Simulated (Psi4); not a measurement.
# M06-L/cc-pVDZ run of GeH4O2 (SMILES [OH][GeH2][OH])

What is the energy change on altering one bond length of GeH4O2 at M06-L/cc-pVDZ? The job is set up through a Python script.

The results are computed with Psi4 1.11.

### 1 The molecule

The species is GeH4O2 (7 atoms), meant as a singlet with charge 0. SMILES: `[OH][GeH2][OH]`. The coordinates come from a PBE0-D4/def2-TZVP relaxation. This is one conformer, not always the lowest.

Bond lengths: O1–Ge2 1.776 Å, Ge2–O3 1.773 Å, O1–H4 0.959 Å, Ge2–H5 1.543 Å, Ge2–H6 1.525 Å, O3–H7 0.959 Å. Angles: O1–Ge2–O3 110.8°, O1–Ge2–H5 108.6°, O1–Ge2–H6 106.6°, O3–Ge2–H5 109.7°, O3–Ge2–H6 104.9°, Ge2–O1–H4 113.3°, Ge2–O3–H7 113.6°, H5–Ge2–H6 116.1°.

### 2 A single-point energy at M06-L/cc-pVDZ

geh4o2.xyz reads:

```xyz
7
GeH4O2
O     -1.491300    -0.416000    -0.173900
Ge     0.023500     0.377000     0.305300
O      1.347400    -0.798900     0.400600
H     -1.634900    -0.418700    -1.122100
H      0.363400     1.460500    -0.739100
H     -0.172500     0.863100     1.737300
H      1.625600    -1.135200    -0.453800
```

geh4o2.py reads:

```python
import psi4

psi4.set_memory(2200000000)
psi4.set_num_threads(1)
psi4.set_output_file('output.dat', False)

with open('geh4o2.xyz') as f:
    atoms = ''.join(f.readlines()[2:])
mol = psi4.geometry('0 1\n' + atoms + 'symmetry c1')

options = {'basis': 'cc-pVDZ', 'reference': 'rks', 'puream': True, 'e_convergence': 1e-09, 'd_convergence': 1e-08, 'scf_type': 'pk', 'dft_radial_points': 99, 'dft_spherical_points': 590}
psi4.set_options(options)

e, wfn = psi4.energy("m06-l", return_wfn=True)
psi4.oeprop(wfn, "MULLIKEN_CHARGES", "QUADRUPOLE", "DIPOLE")
print(f'm06-l energy: {e:.10f} Eh')
```

Started as:

```bash
$ python geh4o2.py
```

output.dat, shortened:

```text
[...]
  Running in c1 symmetry.
[...]
  Nuclear repulsion =  219.679499594560724
[...]
  Multiplicity = 1
[...]
  Nalpha       = 26
  Nbeta        = 26
[...]
    Number of basis functions: 75
[...]
   @RKS iter   1: -2229.08604221797304   -2.96959e+00   1.66476e-02 DIIS/ADIIS
[...]
   @RKS iter  12: -2229.78731357421475   -3.63798e-12   2.89115e-09 DIIS
[...]
    Orbital Energies [Eh]
    ---------------------
    Doubly Occupied:
       1A   -398.143076     2A    -49.739007     3A    -44.159350
       4A    -44.159253     5A    -44.158817     6A    -18.962949
       7A    -18.962150     8A     -6.260613     9A     -4.383232
      10A     -4.382060    11A     -4.379705    12A     -1.174778
      13A     -1.170707    14A     -1.165910    15A     -1.165672
      16A     -1.165451    17A     -0.962243    18A     -0.944654
      19A     -0.532737    20A     -0.445457    21A     -0.411270
      22A     -0.341934    23A     -0.304971    24A     -0.302625
      25A     -0.262997    26A     -0.256686
[...]
  @RKS Final Energy: -2229.78731357421475
   => Energetics <=
    Nuclear Repulsion Energy =            219.6794995945607241
    One-Electron Energy =               -3541.9936750744845995
    Two-Electron Energy =                1190.2891842083690790
    DFT Exchange-Correlation Energy =     -97.7623223026600385
    Empirical Dispersion Energy =           0.0000000000000000
    VV10 Nonlocal Energy =                  0.0000000000000000
    Total Energy =                      -2229.7873135742147497
[...]
 Multipole Moments:
 ------------------------------------------------------------------------------------
     Multipole            Electronic (a.u.)      Nuclear  (a.u.)        Total (a.u.)
 ------------------------------------------------------------------------------------
 L = 1.  Multiply by 2.5417464519 to convert [e a0] to [Debye]
 Dipole X            :          0.1934313           -0.0702225            0.1232088
 Dipole Y            :          2.6727040           -2.3478850            0.3248191
 Dipole Z            :          1.1593868           -2.0944336           -0.9350467
 Magnitude           :                                                    0.9974970
 L = 2.  Multiply by 1.3450342976 to convert [e a0^2] to [Debye ang]
 Quadrupole XX       :       -158.7482823          135.0211640          -23.7271183
 Quadrupole XY       :         14.0562936          -14.7485662           -0.6922726
[...]
  Mulliken Charges: (a.u.)
   Center  Symbol    Alpha    Beta     Spin     Total
       1     O     4.23466  4.23466  0.00000 -0.46932
       2    GE    15.58964 15.58964  0.00000  0.82072
       3     O     4.23276  4.23276  0.00000 -0.46553
       4     H     0.41137  0.41137  0.00000  0.17725
       5     H     0.57183  0.57183  0.00000 -0.14366
       6     H     0.54815  0.54815  0.00000 -0.09630
       7     H     0.41158  0.41158  0.00000  0.17683
   Total alpha = 26.00000, Total beta = 26.00000, Total charge =  0.00000
```

On the terminal:

```text
m06-l energy: -2229.7873135742 Eh
```

Run time: 37 s. Hardware: 1 thread of AMD EPYC 7R43 (Zen 3), shared host; peak memory 1.4 GiB.

### 3 The distorted shape

calc.py reads:

```python
import psi4

psi4.set_memory(2200000000)
psi4.set_num_threads(1)
psi4.core.set_output_file('geh4o2.out', False)

molecule = psi4.geometry("""
0 1
O     -1.376424    -0.413840     0.584632
Ge     0.138376     0.379160     1.063832
O      1.462276    -0.796740     1.159132
H     -1.634900    -0.418700    -1.122100
H      0.478276     1.462660     0.019432
H     -0.057624     0.865260     2.495832
H      1.740476    -1.133040     0.304732
symmetry c1
no_reorient
no_com
""")

psi4.set_options({
    'reference': 'rks',
    'puream': True,
    'e_convergence': 1e-09,
    'd_convergence': 1e-08,
    'scf_type': 'pk',
    'dft_radial_points': 99,
    'dft_spherical_points': 590,
})

e_tot, wfn = psi4.energy("m06-l/cc-pVDZ", molecule=molecule, return_wfn=True)
psi4.oeprop(wfn, "WIBERG_LOWDIN_INDICES", "DIPOLE", "LOWDIN_CHARGES", title="M06-L")
print('E =', round(e_tot, 9))
for k, v in sorted(psi4.core.scalar_variables().items()):
    print(f'{k:45s} {v:18.10f}')
```

Started as:

```bash
$ python calc.py
```

geh4o2.out, shortened:

```text
[...]
  Running in c1 symmetry.
[...]
  Nuclear repulsion =  216.014853687931975
[...]
  Multiplicity = 1
[...]
  Nalpha       = 26
  Nbeta        = 26
[...]
    Number of basis functions: 75
[...]
   @RKS iter   1: -2228.81187065202084   -2.93402e+00   1.71417e-02 DIIS/ADIIS
[...]
   @RKS iter  13: -2229.64788578770549   -1.10958e-10   6.02308e-09 DIIS
[...]
    Orbital Energies [Eh]
    ---------------------
    Doubly Occupied:
       1A   -398.141986     2A    -49.738090     3A    -44.158427
       4A    -44.158278     5A    -44.157937     6A    -18.996677
       7A    -18.961927     8A     -6.259575     9A     -4.382166
      10A     -4.380973    11A     -4.378761    12A     -1.173541
      13A     -1.169591    14A     -1.164992    15A     -1.164621
      16A     -1.164446    17A     -0.954209    18A     -0.891566
      19A     -0.516496    20A     -0.420699    21A     -0.364793
      22A     -0.337453    23A     -0.300918    24A     -0.294972
      25A     -0.258649    26A     -0.250531
[...]
  @RKS Final Energy: -2229.64788578770549
   => Energetics <=
    Nuclear Repulsion Energy =            216.0148536879319749
    One-Electron Energy =               -3534.8111900860417336
    Two-Electron Energy =                1186.7071294408324320
    DFT Exchange-Correlation Energy =     -97.5586788304282635
    Empirical Dispersion Energy =           0.0000000000000000
    VV10 Nonlocal Energy =                  0.0000000000000000
    Total Energy =                      -2229.6478857877054907
[...]
 Multipole Moments:
 ------------------------------------------------------------------------------------
     Multipole            Electronic (a.u.)      Nuclear  (a.u.)        Total (a.u.)
 ------------------------------------------------------------------------------------
 L = 1.  Multiply by 2.5417464519 to convert [e a0] to [Debye]
 Dipole X            :        -10.5053684           10.6600887            0.1547203
 Dipole Y            :         -5.7420211            6.0937242            0.3517032
 Dipole Z            :        -94.8410156           93.9016855           -0.9393301
 Magnitude           :                                                    1.0148766
[...]
```

On the terminal:

```text
E = -2229.647885788
CURRENT ENERGY                                  -2229.6478857877
CURRENT REFERENCE ENERGY                        -2229.6478857877
DD SOLVATION ENERGY                                 0.0000000000
DFT FUNCTIONAL TOTAL ENERGY                     -2229.6478857877
DFT TOTAL ENERGY                                -2229.6478857877
DFT VV10 ENERGY                                     0.0000000000
DFT XC ENERGY                                     -97.5586788304
GRID ELECTRONS ALPHA                               26.0000003542
GRID ELECTRONS BETA                                26.0000003542
GRID ELECTRONS TOTAL                               52.0000007085
NUCLEAR REPULSION ENERGY                          216.0148536879
ONE-ELECTRON ENERGY                             -3534.8111900860
PCM POLARIZATION ENERGY                             0.0000000000
PE ENERGY                                           0.0000000000
SCF ITERATION ENERGY                            -2229.6478857877
SCF ITERATIONS                                     13.0000000000
SCF TOTAL ENERGY                                -2229.6478857877
TWO-ELECTRON ENERGY                              1186.7071294408
XC GRID RADIAL POINTS                              99.0000000000
XC GRID SPHERICAL POINTS                          590.0000000000
XC GRID TOTAL POINTS                           390771.0000000000
```

It took 39 s on 1 thread of AMD EPYC 7R43 (Zen 3), shared host; peak memory 1.4 GiB.

### 4 What came out

At M06-L/cc-pVDZ:

| quantity | value |
| --- | --- |
| first shape: total energy | -2229.78731 Eh |
| first shape: dipole moment | 2.54 D |
| first shape: HOMO energy | -6.98 eV |
| first shape: LUMO energy | 0.58 eV |
| first shape: HOMO–LUMO gap | 7.57 eV |
| distorted shape: total energy | -2229.64789 Eh |
| distorted shape: dipole moment | 2.58 D |
| distorted shape: HOMO energy | -6.82 eV |
| distorted shape: LUMO energy | -4.36 eV |
| distorted shape: HOMO–LUMO gap | 2.45 eV |
| energy change with the O1–H4 bond stretched from 0.959 to 1.726 Å | 3.794 eV |

**Reading.** One bond (distorted shape) is far stretched, which a spin-restricted single reference describes badly; a broken-symmetry solution may lie lower. With the O1–H4 bond stretched from 0.959 to 1.726 Å the energy rises by 3.79 eV (366 kJ/mol). The first shape isn't relaxed at this level, so the change isn't measured from a minimum. A restricted reference can't describe the breaking bond well at this length. With no_com the log's rotational constants are taken about the origin, not the centre of mass, so they aren't the molecule's.
